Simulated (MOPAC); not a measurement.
# CH3BrOSn (SMILES C[O][Sn][Br]): PM6-D3H4

What is the adiabatic ionisation energy of CH3BrOSn at PM6-D3H4? 

The results are computed with MOPAC 23.2.5.

6 further runs of the same task are left out: 6 set aside as unsound or not needed.

### 1 The structure to begin with

CH3BrOSn: 7 atoms, total charge 0, spin state singlet. As SMILES, `C[O][Sn][Br]`. All atoms were displaced at random from a relaxed shape. The run starts from this shape.

Bond lengths: C1–O2 1.380 Å, O2–Sn3 1.972 Å, Sn3–Br4 2.553 Å, C1–H5 1.094 Å, C1–H6 1.091 Å, C1–H7 1.117 Å. Angles: C1–O2–Sn3 132.8°, O2–Sn3–Br4 98.6°, O2–C1–H5 111.7°, O2–C1–H6 113.1°, O2–C1–H7 109.6°, H5–C1–H6 108.9°, H5–C1–H7 106.4°, H6–C1–H7 106.8°.

### 2 A geometry optimisation at PM6-D3H4

ch3brosn.mop

```
EF DISP GNORM=0.05 PRECISE MULLIK CYCLES=300 PM6-D3H4 AUX(PRECISION=6) THREADS=1
PM6-D3H4 optimise
C[O][Sn][Br]
C     -0.538876 +1     0.473031 +1     0.518515 +1
O      0.639371 +1     0.837530 +1    -0.100160 +1
Sn     1.871792 +1    -0.118750 +1    -1.306151 +1
Br     0.689694 +1    -2.381678 +1    -1.344493 +1
H     -1.371724 +1     1.114498 +1     0.214462 +1
H     -0.811199 +1    -0.568753 +1     0.340885 +1
H     -0.434749 +1     0.595206 +1     1.623639 +1
```

On the command line:

```sh
$ mopac ch3brosn.mop
```

ch3brosn.out:

```text
MOPAC v23.2.5
PM6-D3H4 CALCULATION RESULTS
[...]
 *  GNORM      - EXIT WHEN GRADIENT NORM DROPS BELOW 0.050
[...]
           Empirical Formula: C H3 O Sn Br  =     7 atoms
      MOLECULAR POINT GROUP   :   Cs
[...]
 CYCLE:     1 TIME:   0.004 TIME LEFT:  2.00D  GRAD.:    59.561 HEAT: -40.95340
[...]
 CYCLE:    28 TIME:   0.000 TIME LEFT:  2.00D  GRAD.:     0.040 HEAT: -44.29238
[...]
     SCF FIELD WAS ACHIEVED
[...]
                              SUM =        -44.29238 KCAL/MOL = FINAL HEAT OF FORMATION
          TOTAL ENERGY            =       -757.52365 EV
          ELECTRONIC ENERGY       =      -1951.60618 EV
          CORE-CORE REPULSION     =       1194.08253 EV
          COSMO AREA              =        135.11 SQUARE ANGSTROMS
          COSMO VOLUME            =        129.42 CUBIC ANGSTROMS
          GRADIENT NORM           =          0.03977          =       0.01503 PER ATOM
          IONIZATION POTENTIAL    =          8.990676 EV
          HOMO LUMO ENERGIES (EV) =         -8.991 -1.000
          NO. OF FILLED LEVELS    =         12
          MOLECULAR WEIGHT        =        229.6281         POINT GROUP:  Cs
[...]
                             CARTESIAN COORDINATES
   1    C       -0.537991836     0.481083038     0.539416672
   2    O        0.660131087     0.768886461    -0.151777306
   3   Sn        1.825014877    -0.120538633    -1.269842094
   4   Br        0.717494690    -2.370346191    -1.367046792
   5    H       -1.297964613     1.175318620     0.114327723
   6    H       -0.825123370    -0.583396500     0.398118401
   7    H       -0.320268837     0.713236987     1.606840901
           Empirical Formula: C H3 O Sn Br  =     7 atoms
      MOLECULAR POINT GROUP   :   Cs
[...]
              NET ATOMIC CHARGES AND DIPOLE CONTRIBUTIONS
  ATOM NO.   TYPE          CHARGE      No. of ELECS.   s-Pop       p-Pop       d-Pop
    1          C          -0.116999        4.1170     1.10348     3.01352
    2          O          -0.666031        6.6660     1.75125     4.91478
    3         Sn           0.814794        3.1852     1.83743     1.34778
    4         Br          -0.437969        7.4380     1.98924     5.44601     0.00272
    5          H           0.137399        0.8626     0.86260
    6          H           0.130178        0.8698     0.86982
    7          H           0.138629        0.8614     0.86137
 DIPOLE           X         Y         Z       TOTAL
 POINT-CHG.     2.238     2.670    -0.517     3.522
 HYBRID        -2.346    -0.877     1.249     2.798
 SUM           -0.108     1.794     0.731     1.940
[...]
 * JOB ENDED NORMALLY *
[...]
```

It took 0.1 s on 1 thread of Arm Neoverse V1, shared host.

The path in brief:

```tsv
step	energy from the first frame kept (eV)	largest force (eV/Å)
0	0.0000	1.4741
2	-0.0516	1.5186
4	-0.1165	0.4091
6	-0.1357	0.2380
8	-0.1410	0.0553
10	-0.1423	0.0905
12	-0.1436	0.0455
14	-0.1442	0.0377
16	-0.1445	0.0320
18	-0.1447	0.0112
20	-0.1448	0.0027
22	-0.1448	0.0022
24	-0.1448	0.0040
26	-0.1448	0.0016
27	-0.1448	0.0010
```

After the run. Bond lengths: C1–O2 1.413 Å, O2–Sn3 1.843 Å, Sn3–Br4 2.510 Å, C1–H5 1.114 Å, C1–H6 1.112 Å, C1–H7 1.114 Å. Angles: C1–O2–Sn3 137.3°, O2–Sn3–Br4 100.2°, O2–C1–H5 105.4°, O2–C1–H6 110.6°, O2–C1–H7 105.1°, H5–C1–H6 111.9°, H5–C1–H7 111.7°, H6–C1–H7 111.8°.

### 3 The doublet cation: a structure relaxation at PM6-D3H4

calc.mop

```
CHARGE=1 DOUBLET CYCLES=300 DISP UHF GNORM=0.05 PM6-D3H4 AUX(PRECISION=9) THREADS=1
job CH3BrOSn

C     -0.537992 1     0.481083 1     0.539417 1
O      0.660131 1     0.768886 1    -0.151777 1
Sn     1.825015 1    -0.120539 1    -1.269842 1
Br     0.717495 1    -2.370346 1    -1.367047 1
H     -1.297965 1     1.175319 1     0.114328 1
H     -0.825123 1    -0.583397 1     0.398118 1
H     -0.320269 1     0.713237 1     1.606841 1
```

On the command line:

```sh
$ mopac calc.mop
```

calc.out:

```text
MOPAC v23.2.5
PM6-D3H4 CALCULATION RESULTS
[...]
 *  GNORM      - EXIT WHEN GRADIENT NORM DROPS BELOW 0.050
[...]
           Empirical Formula: C H3 O Sn Br  =     7 atoms
      MOLECULAR POINT GROUP   :   Cs
[...]
 CYCLE:     1 TIME:   0.004 TIME LEFT:  2.00D  GRAD.:    68.720 HEAT:  160.5470
[...]
 CYCLE:    40 TIME:   0.004 TIME LEFT:  2.00D  GRAD.:     0.049 HEAT:  147.5442
[...]
     SCF FIELD WAS ACHIEVED
[...]
                              SUM =        147.54422 KCAL/MOL = FINAL HEAT OF FORMATION
          TOTAL ENERGY            =       -749.19660 EV
          ELECTRONIC ENERGY       =      -1900.28334 EV
          CORE-CORE REPULSION     =       1151.08673 EV
          COSMO AREA              =        136.21 SQUARE ANGSTROMS
          COSMO VOLUME            =        125.83 CUBIC ANGSTROMS
          GRADIENT NORM           =          0.04912          =       0.01857 PER ATOM
          IONIZATION POTENTIAL    =         13.837454 EV
          ALPHA SOMO LUMO (EV)    =        -13.837 -5.526
          BETA  SOMO LUMO (EV)    =        -15.366 -7.475
          NO. OF ALPHA ELECTRONS  =         12
          NO. OF BETA  ELECTRONS  =         11
          MOLECULAR WEIGHT        =        229.6281         POINT GROUP:  C1
[...]
                             CARTESIAN COORDINATES
   1    C       -0.445267926     1.285079379     0.794343496
   2    O        0.295022474     0.399554790    -0.036123991
   3   Sn        1.411255596    -0.348321815    -1.075236075
   4   Br        1.280901037    -2.587331702    -1.845639443
   5    H       -1.021750384     1.948327178     0.109317607
   6    H       -1.105862167     0.617885908     1.400916958
   7    H        0.292379137     1.838814099     1.417723844
           Empirical Formula: C H3 O Sn Br  =     7 atoms
      MOLECULAR POINT GROUP   :   C1
[...]
              NET ATOMIC CHARGES AND DIPOLE CONTRIBUTIONS
  ATOM NO.   TYPE          CHARGE      No. of ELECS.   s-Pop       p-Pop       d-Pop
    1          C          -0.062372        4.0624     1.12242     2.93995
    2          O          -0.696903        6.6969     1.65615     5.04075
    3         Sn           1.435889        2.5641     1.43061     1.13351
    4         Br          -0.162858        7.1629     1.98274     5.17681     0.00331
    5          H           0.159453        0.8405     0.84055
    6          H           0.171365        0.8286     0.82864
    7          H           0.155427        0.8446     0.84457
 DIPOLE           X         Y         Z       TOTAL
 POINT-CHG.     0.810     5.912     1.711     6.208
 HYBRID        -0.829    -0.352     0.425     0.996
 SUM           -0.020     5.560     2.137     5.957
[...]
                    (S**2)  =    0.761337
[...]
 * JOB ENDED NORMALLY *
[...]
```

Run time: 0.14 s. Hardware: 1 thread of Arm Neoverse V1, shared host.

Step by step:

```tsv
step	energy from the first frame kept (eV)	largest force (eV/Å)
0	0.0000	2.0664
2	-0.1137	1.6547
4	-0.1936	0.4900
6	-0.2368	0.3676
8	-0.2690	0.3311
10	-0.3185	0.2964
12	-0.3451	0.2596
14	-0.3953	0.6297
16	-0.4667	0.4791
18	-0.5011	0.4071
20	-0.5206	0.3460
22	-0.5369	0.2907
24	-0.5440	0.1500
26	-0.5528	0.2523
28	-0.5575	0.1097
30	-0.5594	0.2040
32	-0.5625	0.0682
34	-0.5638	0.0368
36	-0.5638	0.0055
38	-0.5639	0.0017
39	-0.5639	0.0014
```

After the run. Bond lengths: C1–O2 1.422 Å, O2–Sn3 1.699 Å, Sn3–Br4 2.371 Å, C1–H5 1.114 Å, C1–H6 1.118 Å, C1–H7 1.113 Å. Angles: C1–O2–Sn3 166.8°, O2–Sn3–Br4 125.3°, O2–C1–H5 106.3°, O2–C1–H6 104.6°, O2–C1–H7 107.0°, H5–C1–H6 112.5°, H5–C1–H7 113.0°, H6–C1–H7 112.6°.

### 4 Summary of results

At PM6-D3H4:

| quantity | value |
| --- | --- |
| run 1, PM6-D3H4: total energy at the end | -27.83848 Eh |
| run 1, PM6-D3H4: dipole moment | 1.94 D |
| run 1, PM6-D3H4: HOMO energy | -8.99 eV |
| run 1, PM6-D3H4: LUMO energy | -1.00 eV |
| run 1, PM6-D3H4: HOMO–LUMO gap | 7.99 eV |
| run 1, PM6-D3H4: dispersion energy | -1.20 kJ/mol |
| run 1, PM6-D3H4: heat of formation | -44.3 kcal/mol |
| doublet cation: total energy at the end | -27.53247 Eh |
| doublet cation: HOMO energy (over α and β) | -13.84 eV |
| doublet cation: LUMO energy (over α and β) | -7.47 eV |
| doublet cation: dispersion energy | -1.02 kJ/mol |
| doublet cation: heat of formation | 147.5 kcal/mol |
| doublet cation: ⟨S²⟩ | 0.761 |
| adiabatic ionisation energy (to the doublet cation, no zero-point term) | 8.319 eV |

What this shows: The adiabatic ionisation energy (to the doublet cation, no zero-point term) is 8.32 eV (192 kcal/mol). The optimisation (run 1, PM6-D3H4) took 27 steps and changed the energy by -0.145 eV. The optimisation (doublet cation) took 39 steps and changed the energy by -0.564 eV.
